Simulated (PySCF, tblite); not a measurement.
**C6H15BN2: geometry, infrared bands and NMR shifts**

Aim: predict the infrared bands and NMR shifts of C6H15BN2 (`C[N+]1(C)[BH2-]C(CN)=CC1`).

The runs use tblite 0.8.0 and PySCF 2.14.0, with density-fitted response routines of our own; the level of theory stands in each step. All values are computed, except where a source is named. Atoms count from 0, in the outputs and in this text.

## (1) Starting geometry

24 atoms, charge 0, multiplicity 1; geometry from: force field or distance geometry start.

Bonds of the start (Å): C0–N1 1.48, N1–C2 1.46, N1–B3 1.57, B3–C4 1.55, C4–C5 1.50, C5–N6 1.46, C4–C7 1.32, C7–C8 1.49, C8–N1 1.49, C0–H9 1.12, C0–H10 1.11, C0–H11 1.12, C2–H12 1.12, C2–H13 1.12, C2–H14 1.12, B3–H15 1.22, B3–H16 1.19, C5–H17 1.12, C5–H18 1.12, N6–H19 1.04, N6–H20 1.04, C7–H21 1.09, C8–H22 1.10, C8–H23 1.12.

## (2) Relaxing the molecule with GFN2-xTB

What the job is given:

```
{"job": {"kind": "relax", "xc": "GFN2-xTB", "basis": "xTB"}, "charge": 0, "multiplicity": 1}
C     -2.250000    -0.544100     1.011600
N     -1.284500     0.127800     0.112500
C     -1.839000     1.400800    -0.353100
B      0.070900     0.379700     0.867000
C      1.135200    -0.363000     0.018200
C      2.605300    -0.414800     0.293000
N      3.353800     0.241500    -0.781200
C      0.555800    -0.956400    -1.004700
C     -0.924200    -0.762200    -1.029300
H     -2.504400     0.098700     1.894900
H     -1.867100    -1.513500     1.389600
H     -3.210300    -0.753800     0.469800
H     -2.084700     2.084600     0.505700
H     -1.134300     1.929300    -1.038300
H     -2.794800     1.239000    -0.919100
H      0.070300    -0.090800     1.988800
H      0.351300     1.535300     0.950400
H      2.925100    -1.482600     0.374000
H      2.831800     0.088500     1.271200
H      3.156500     1.265900    -0.730100
H      4.369000     0.133400    -0.567500
H      1.084500    -1.548100    -1.745100
H     -1.410000    -1.751000    -0.956800
H     -1.217900    -0.324400    -2.014000
```

On the command line:

```sh
$ OMP_NUM_THREADS=1 python probes_run.py task.json out
```

This one command runs all jobs of the session in turn.

Standard output:

```text
step      E/eV     max force
  0    -749.19868    2.392
  1    -749.39636    1.153
  2    -749.46989    0.496
  3    -749.50273    0.451
  4    -749.53363    0.320
  5    -749.54644    0.254
  6    -749.55567    0.198
  7    -749.56335    0.205
  8    -749.56914    0.176
  9    -749.57281    0.109
 10    -749.57441    0.085
 11    -749.57547    0.095
 12    -749.57653    0.086
 13    -749.57757    0.069
 14    -749.57863    0.086
 15    -749.57979    0.104
 16    -749.58101    0.113
 17    -749.58204    0.067
 18    -749.58279    0.053
 19    -749.58348    0.072
 20    -749.58427    0.078
 21    -749.58507    0.070
 22    -749.58565    0.061
 23    -749.58597    0.038
 24    -749.58617    0.036
 25    -749.58634    0.032
 26    -749.58651    0.037
 27    -749.58667    0.029
 28    -749.58683    0.041
 29    -749.58699    0.038
 30    -749.58713    0.029
 31    -749.58727    0.028
 32    -749.58742    0.028
 33    -749.58757    0.032
 34    -749.58772    0.022
 35    -749.58785    0.023
 36    -749.58796    0.021
 37    -749.58806    0.027
 38    -749.58815    0.025
 39    -749.58823    0.019
 40    -749.58831    0.019
 41    -749.58839    0.023
 42    -749.58848    0.024
 43    -749.58859    0.024
 44    -749.58870    0.023
 45    -749.58880    0.022
 46    -749.58889    0.023
 47    -749.58895    0.017
 48    -749.58901    0.015
 49    -749.58907    0.013
 50    -749.58910    0.012
 51    -749.58913    0.012
 52    -749.58916    0.012
 53    -749.58919    0.014
 54    -749.58923    0.018
 55    -749.58927    0.018
 56    -749.58930    0.016
 57    -749.58934    0.013
 58    -749.58938    0.012
 59    -749.58941    0.014
 60    -749.58944    0.012
 61    -749.58948    0.016
 62    -749.58952    0.017
 63    -749.58957    0.019
 64    -749.58963    0.015
 65    -749.58969    0.018
 66    -749.58977    0.026
 67    -749.58987    0.026
 68    -749.58998    0.029
 69    -749.59009    0.027
 70    -749.59023    0.033
 71    -749.59041    0.043
 72    -749.59062    0.036
 73    -749.59083    0.027
 74    -749.59103    0.029
 75    -749.59128    0.054
 76    -749.59167    0.073
 77    -749.59224    0.071
 78    -749.59301    0.062
 79    -749.59408    0.076
 80    -749.59587    0.118
 81    -749.59697    0.248
 82    -749.59645    0.474
 83    -749.60606    0.238
 84    -749.60878    0.314
 85    -749.61575    0.129
 86    -749.62202    0.115
 87    -749.62382    0.444
 88    -749.63195    0.160
 89    -749.63604    0.168
 90    -749.63724    0.431
 91    -749.64846    0.171
 92    -749.65437    0.147
 93    -749.66357    0.420
 94    -749.67377    0.144
 95    -749.67791    0.116
 96    -749.68351    0.324
 97    -749.68978    0.176
 98    -749.69323    0.120
 99    -749.70057    0.132
100    -749.70614    0.188
101    -749.70963    0.141
102    -749.71210    0.118
103    -749.71390    0.076
104    -749.71483    0.069
105    -749.71570    0.060
106    -749.71651    0.062
107    -749.71730    0.056
108    -749.71800    0.052
109    -749.71860    0.049
110    -749.71916    0.049
111    -749.71993    0.055
112    -749.72091    0.060
113    -749.72168    0.069
114    -749.72227    0.056
115    -749.72283    0.046
116    -749.72339    0.043
117    -749.72385    0.042
118    -749.72423    0.040
119    -749.72455    0.036
120    -749.72487    0.045
121    -749.72519    0.046
122    -749.72555    0.040
123    -749.72594    0.036
124    -749.72631    0.043
125    -749.72664    0.064
126    -749.72695    0.051
127    -749.72726    0.038
128    -749.72760    0.041
129    -749.72799    0.046
130    -749.72843    0.064
131    -749.72881    0.045
132    -749.72903    0.026
133    -749.72913    0.025
134    -749.72920    0.022
135    -749.72928    0.022
136    -749.72938    0.017
137    -749.72948    0.025
138    -749.72958    0.022
139    -749.72969    0.027
140    -749.72982    0.025
141    -749.72996    0.025
142    -749.73014    0.027
143    -749.73034    0.032
144    -749.73061    0.037
145    -749.73092    0.034
146    -749.73128    0.038
147    -749.73160    0.034
148    -749.73187    0.036
149    -749.73206    0.027
150    -749.73224    0.027
151    -749.73237    0.024
152    -749.73252    0.028
153    -749.73265    0.030
154    -749.73280    0.022
155    -749.73292    0.019
156    -749.73300    0.018
157    -749.73306    0.018
158    -749.73313    0.019
159    -749.73322    0.020
160    -749.73331    0.020
161    -749.73340    0.017
162    -749.73347    0.018
163    -749.73352    0.017
164    -749.73357    0.020
165    -749.73360    0.013
166    -749.73362    0.008
```

Along the way: (not every step is listed)

```
step  energy from step 0 (eV)  largest force (eV/Å)
   0                   0.0000                2.3921
   1                  -0.1977                1.1535
   2                  -0.2712                0.4957
   3                  -0.3041                0.4514
   4                  -0.3350                0.3201
   5                  -0.3478                0.2538
   6                  -0.3570                0.1979
   7                  -0.3647                0.2050
   8                  -0.3705                0.1765
  23                  -0.3873                0.0379
  38                  -0.3895                0.0247
  53                  -0.3905                0.0137
  68                  -0.3913                0.0286
  83                  -0.4074                0.2379
  98                  -0.4946                0.1204
 113                  -0.5230                0.0691
 128                  -0.5289                0.0410
 143                  -0.5317                0.0323
 158                  -0.5344                0.0187
 161                  -0.5347                0.0173
 162                  -0.5348                0.0182
 163                  -0.5348                0.0166
 164                  -0.5349                0.0199
 165                  -0.5349                0.0127
 166                  -0.5349                0.0083
```

Close pairs (by a distance rule), those that changed most:

```
  bond  before (Å)  after (Å)  change (Å)
 N1–B3       1.572      1.656      +0.084
 B3–C4       1.551      1.607      +0.056
C2–H12       1.125      1.088      -0.037
 C0–H9       1.122      1.089      -0.033
N6–H19       1.044      1.015      -0.029
C2–H14       1.123      1.094      -0.028
C2–H13       1.116      1.088      -0.028
C0–H11       1.122      1.094      -0.028
```

The final coordinates are the input of the step that follows.

## (3) Harmonic vibrations with GFN2-xTB

What the job is given:

```
{"job": {"kind": "ir", "xc": "GFN2-xTB", "basis": "xTB"}, "charge": 0, "multiplicity": 1}
C     -2.427872    -0.119858     0.983843
N     -1.232698     0.020623     0.164261
C     -1.336352     1.231862    -0.645508
B      0.171291     0.082947     1.039689
C      1.147957    -0.503301    -0.094027
C      2.637715    -0.369254    -0.139955
N      2.999990     1.037962    -0.301183
C      0.442839    -1.151658    -1.013813
C     -1.031521    -1.136678    -0.729196
H     -2.516127     0.742385     1.642409
H     -2.345663    -1.013336     1.599107
H     -3.325865    -0.189659     0.362453
H     -1.403442     2.101667     0.004002
H     -0.440084     1.322092    -1.255125
H     -2.218890     1.195295    -1.291115
H      0.052434    -0.673928     1.954805
H      0.343595     1.207660     1.387914
H      3.056890    -0.917068    -0.992720
H      3.051072    -0.807865     0.786260
H      2.523278     1.578291     0.413930
H      3.999123     1.157699    -0.165822
H      0.816441    -1.675145    -1.881464
H     -1.322852    -2.046688    -0.192361
H     -1.652998    -1.054282    -1.628826
```

Standard output:

```text
mode    cm-1     km/mol
  1      58.0      7.73
  2      85.7      1.73
  3     180.5      4.56
  4     223.8      9.91
  5     241.8      7.21
  6     266.6     36.90
  7     289.8      0.56
  8     311.1      4.60
  9     332.1      5.07
 10     349.0      1.72
 11     415.6      0.81
 12     446.4      0.34
 13     479.0      1.15
 14     510.2      0.51
 15     627.2     27.77
 16     653.7      2.46
 17     772.0     10.49
 18     787.2      2.92
 19     858.8     22.19
 20     896.3     62.59
 21     902.0     35.44
 22     936.8      1.25
 23     958.2     15.63
 24    1017.3     49.65
 25    1026.6      3.24
 26    1029.4      2.95
 27    1053.9     56.20
 28    1061.9     72.12
 29    1076.4     27.33
 30    1089.9     13.68
 31    1117.4      4.71
 32    1135.3     11.23
 33    1185.1      3.82
 34    1205.1      5.29
 35    1230.0     28.59
 36    1240.1     61.92
 37    1253.1      0.72
 38    1265.2      7.88
 39    1277.0      7.12
 40    1311.5      9.77
 41    1354.9     16.91
 42    1402.3      2.81
 43    1420.7      2.68
 44    1460.2      0.90
 45    1475.5      0.38
 46    1478.5      2.18
 47    1479.5      6.00
 48    1480.8      6.28
 49    1494.2     13.77
 50    1553.9     32.02
 51    1690.9      2.60
 52    2423.6    231.08
 53    2458.6    221.27
 54    2796.0    112.46
 55    2901.5     43.27
 56    2915.3     76.75
 57    2925.9     55.04
 58    2951.6      7.32
 59    2954.8    101.88
 60    3028.6      8.94
 61    3036.5     14.06
 62    3037.9     19.81
 63    3043.8     10.06
 64    3060.6     81.36
 65    3375.3     22.32
 66    3410.7      8.12
```

Which atoms move in the most intense modes:

```
cm⁻¹  km/mol                        atoms
 896    62.6  H19 15 %, C8 14 %, H18 12 %
1062    72.1           H15 10 %, H20 10 %
2424   231.1                     H15 82 %
2459   221.3           H16 83 %, H15 11 %
2796   112.5                     H18 92 %
2915    76.8                     H17 92 %
2955   101.9           H11 48 %, H14 45 %
3061    81.4                     H21 92 %
```

## (4) Shielding tensors: PBE0/pcSseg-1

Same as in step 3 but for these lines:

```diff
@@ -1,2 +1,2 @@
-{"job": {"kind": "ir", "xc": "GFN2-xTB", "basis": "xTB"}, "charge": 0, "multiplicity": 1}
+{"job": {"kind": "nmr", "xc": "PBE0", "basis": "pcSseg-1"}, "charge": 0, "multiplicity": 1}
 C     -2.427872    -0.119858     0.983843
```

Level: GIAO PBE0/pcSseg-1 NMR shielding, non-relativistic, gas phase.

Standard output:

```text
coarse grid: 19032 points
cycle   1  E = -371.3586515106  dE =  1.150e+00  |g| = 5.736e-01  |ddm| = 4.189e+00
cycle   2  E = -371.3266182406  dE =  3.203e-02  |g| = 7.035e-01  |ddm| = 1.418e+00
cycle   3  E = -371.4467689948  dE = -1.202e-01  |g| = 1.071e-01  |ddm| = 8.388e-01
cycle   4  E = -371.4488819804  dE = -2.113e-03  |g| = 5.333e-02  |ddm| = 1.278e-01
cycle   5  E = -371.4495530600  dE = -6.711e-04  |g| = 1.184e-02  |ddm| = 5.437e-02
cycle   6  E = -371.4495860230  dE = -3.296e-05  |g| = 3.660e-03  |ddm| = 1.451e-02
cycle   7  E = -371.4495890887  dE = -3.066e-06  |g| = 8.292e-04  |ddm| = 4.343e-03
final grid: 181024 points
cycle   8  E = -371.4984078173  dE = -7.203e-05  |g| = 1.051e-02  |ddm| = 4.947e-02
cycle   9  E = -371.4983995451  dE =  8.272e-06  |g| = 1.208e-02  |ddm| = 2.387e-02
cycle  10  E = -371.4984366539  dE = -3.711e-05  |g| = 1.404e-03  |ddm| = 1.324e-02
cycle  11  E = -371.4984370571  dE = -4.032e-07  |g| = 3.561e-04  |ddm| = 1.327e-03
cycle  12  E = -371.4984370823  dE = -2.524e-08  |g| = 1.366e-04  |ddm| = 4.041e-04
cycle  13  E = -371.4984370866  dE = -4.268e-09  |g| = 4.140e-05  |ddm| = 1.636e-04
cycle  14  E = -371.4984370870  dE = -3.687e-10  |g| = 1.069e-05  |ddm| = 3.911e-05
converged SCF energy = -371.4984370870

GIAO shielding tensors (ppm)
atom      isotropic    diamagn.    paramagn.     s11        s22        s33       span
  0 C      135.912     244.893    -108.981    106.405    118.151    183.179     76.773
  1 N      200.447     322.223    -121.776    174.712    198.317    228.311     53.599
  2 C      136.014     249.153    -113.139     97.295    124.641    186.107     88.813
  3 B      108.632     190.832     -82.201     87.396     97.626    140.872     53.476
  4 C       10.049     262.224    -252.174   -104.947    -15.735    150.829    255.776
  5 C      135.851     243.151    -107.300    123.734    132.881    150.938     27.205
  6 N      231.157     313.302     -82.145    191.219    239.912    262.339     71.120
  7 C       65.385     255.991    -190.606    -31.405    102.166    125.395    156.800
  8 C      116.171     252.429    -136.258     83.755    106.793    157.965     74.210
  9 H       28.872      29.174      -0.301     24.857     26.277     35.483     10.626
 10 H       28.750      29.632      -0.882     24.741     26.775     34.735      9.994
 11 H       29.334      28.694       0.640     25.452     26.502     36.049     10.598
 12 H       29.270      31.417      -2.148     25.362     27.238     35.209      9.847
 13 H       27.983      31.834      -3.851     23.289     28.418     32.241      8.952
 14 H       29.887      31.053      -1.166     26.086     27.133     36.443     10.357
 15 H       28.926      33.325      -4.399     25.487     28.595     32.695      7.208
 16 H       29.201      34.282      -5.081     25.304     28.722     33.579      8.274
 17 H       28.200      29.412      -1.213     24.164     27.945     32.489      8.325
 18 H       27.701      29.657      -1.956     23.369     26.780     32.955      9.586
 19 H       30.813      32.378      -1.565     22.896     30.913     38.630     15.734
 20 H       31.144      28.132       3.011     23.671     27.980     41.779     18.108
 21 H       26.257      34.111      -7.854     24.342     25.119     29.310      4.968
 22 H       27.889      32.426      -4.537     23.764     27.298     32.604      8.839
 23 H       28.619      32.599      -3.980     24.836     27.047     33.973      9.138
```

It took 2.9 min on 1 thread of Intel Xeon at 2.50GHz, shared host; peak memory 1.1 GiB.

The references, computed at this level on geometries of the same kind, shield at (ppm): 1H TMS 31.72, 13C TMS 186.9, 15N NH3 267.7, 11B BF3·OEt2 100.1. Their shielding less the atom's gives the shift. The references are single molecules in the gas phase, so shifts against H2O, NH3 or PH3 are not on the usual liquid scales. Atoms listed in one row are averaged.

```
                      atoms                                               environment  σ (ppm)  δ (ppm)  δ scaled to CDCl3
                         C4                           fully substituted alkene carbon     10.0    176.9              170.7
                         C7                                                 alkene CH     65.4    121.5              116.7
                         C8                               allylic sp3 CH2 bonded to N    116.2     70.8               67.1
                         C5                               allylic sp3 CH2 bonded to N    135.9     51.1               47.9
                     C0, C2                                 methyl carbon bonded to N    136.0     51.0               47.8
                        H21                                  hydrogen on an alkene CH    26.26     5.46               5.25
                   H17, H18                hydrogen on an allylic sp3 CH2 bonded to N    27.95     3.77               3.66
                   H22, H23                hydrogen on an allylic sp3 CH2 bonded to N    28.25     3.46               3.37
H9, H10, H11, H12, H13, H14                   hydrogen on a methyl carbon bonded to N    29.02     2.70               2.65
                   H15, H16  hydrogen on a boron bonded to C, N, in a 5-membered ring    29.06     2.65                  –
                   H19, H20                             hydrogen on an amine nitrogen    30.98     0.74                  –
                         N1                          donor nitrogen of a Lewis adduct    200.4     67.3                  –
                         N6                                            amine nitrogen    231.2     36.6                  –
                         B3           boron bonded to C, N, 2 H, in a 5-membered ring    108.6     -8.6                  –
```

The scaled column applies a straight-line fit of computed shieldings to shifts measured in CDCl3 (root-mean-square error 0.16 ppm for H, 1.9 ppm for C).

Charges from the same density, by scheme (e):

```
 atoms  Mulliken    IAO  Hirshfeld  ESP fit
C0, C2     -0.07  -0.30      -0.05    -0.50
    N1     -0.69  -0.01       0.05     0.20
    B3      0.15  -0.25      -0.04     0.26
    C4     -0.30  -0.06      -0.05    -0.23
    C5      0.02  -0.14      -0.03     0.28
    N6     -0.46  -0.58      -0.25    -0.93
    C7     -0.19  -0.21      -0.08    -0.29
    C8      0.04  -0.16      -0.01     0.00
```

Mayer bond orders: C0–N1 0.92, N1–C2 0.91, N1–B3 0.58, B3–C4 0.84, C4–C5 1.06, C5–N6 1.03, C4–C7 1.85, C7–C8 1.05, C8–N1 0.87.

Ring of atoms N1, B3, C4, C7, C8: NICS(0) -3.0, NICS(1) -2.9, NICS(1)zz -2.3 ppm.

Orbitals, density, ELF and potential are computed afterwards from the orbital file.

Frontier orbitals at PBE0/pcSseg-1, with the share of their density that lies nearest to each atom:

```
orbital  energy (eV)                                     lies on
   HOMO        -6.22  N6 54 %; H18 12 %; H19, H20 about 6 % each
   LUMO         0.84                   C4 31 %; C7 23 %; H21 7 %
```

ELF in a plane through or near 8 of the atoms.

Ten even steps from '0' (0.00) to '9' (1.00):
```
0000000000000000000000000000
0000000000000000000000000000
0000000000000000000000000000
0000000000000100000000000000
0000000000005730000000000000
0000000598009980000220000000
0000341799109980002760000000
0003997799006850004740000000
0003998763034337654567500000
0000343884468447265799910000
0000001534803317563799910000
0000016966736427850289800000
0000079994275383251001000000
0000069980156575662000000000
0000005720278523441000000000
0000000000377300000000000000
0000000000134100000000000000
0000000000000000000000000000
0000000000000000000000000000
0000000000000000000000000000
```
The map spans 13.3 Å across and 10.0 Å up, centred on the molecule. Atoms in the plane (x, y in Å): N1 (1.2, 0.1), C4 (-1.1, -0.5), C5 (-2.6, -0.3), C7 (-0.5, -1.5), C8 (1.0, -1.4), H11 (3.3, 0.0), H17 (-3.1, -1.2), H19 (-2.5, 1.6).

On the surface of density 0.002 e/bohr³ the electrostatic potential runs from -2.07 V near N6 to 1.18 V near H11.

## (5) Results

```
                                   quantity                                   value
  strongest single infrared mode (GFN2-xTB)                   2424 cm⁻¹, 231 km/mol
               zero-point energy (GFN2-xTB)                          131.2 kcal/mol
     13C shifts against TMS (PBE0/pcSseg-1)      176.9, 121.5, 70.8, 51.1, 51.0 ppm
      1H shifts against TMS (PBE0/pcSseg-1)  5.46, 3.77, 3.46, 2.70, 2.65, 0.74 ppm
     15N shifts against NH3 (PBE0/pcSseg-1)                          67.3, 36.6 ppm
11B shifts against BF3·OEt2 (PBE0/pcSseg-1)                                -8.6 ppm
      surface potential, least and greatest                      -2.07 V and 1.18 V
```

What this shows: Relaxing lowered the energy by 0.535 eV in 166 steps; the bonded pair that moved most is N1–B3, from 1.572 to 1.656 Å. No mode is imaginary among the 66: a minimum at this level. The strongest single mode, at 2424 cm⁻¹, moves mainly H15. GFN2-xTB is a fitted tight-binding method: band positions and strengths are rough. Its intensities can rank the bands wrongly. The most deshielded hydrogen is H21 (hydrogen on an alkene CH), at 5.46 ppm: a vinylic proton, deshielded by the sp2 carbon and the C=C anisotropy. At PBE0/pcSseg-1: The widest tensor belongs to C4: span 256 ppm, with a paramagnetic part of -252 ppm.
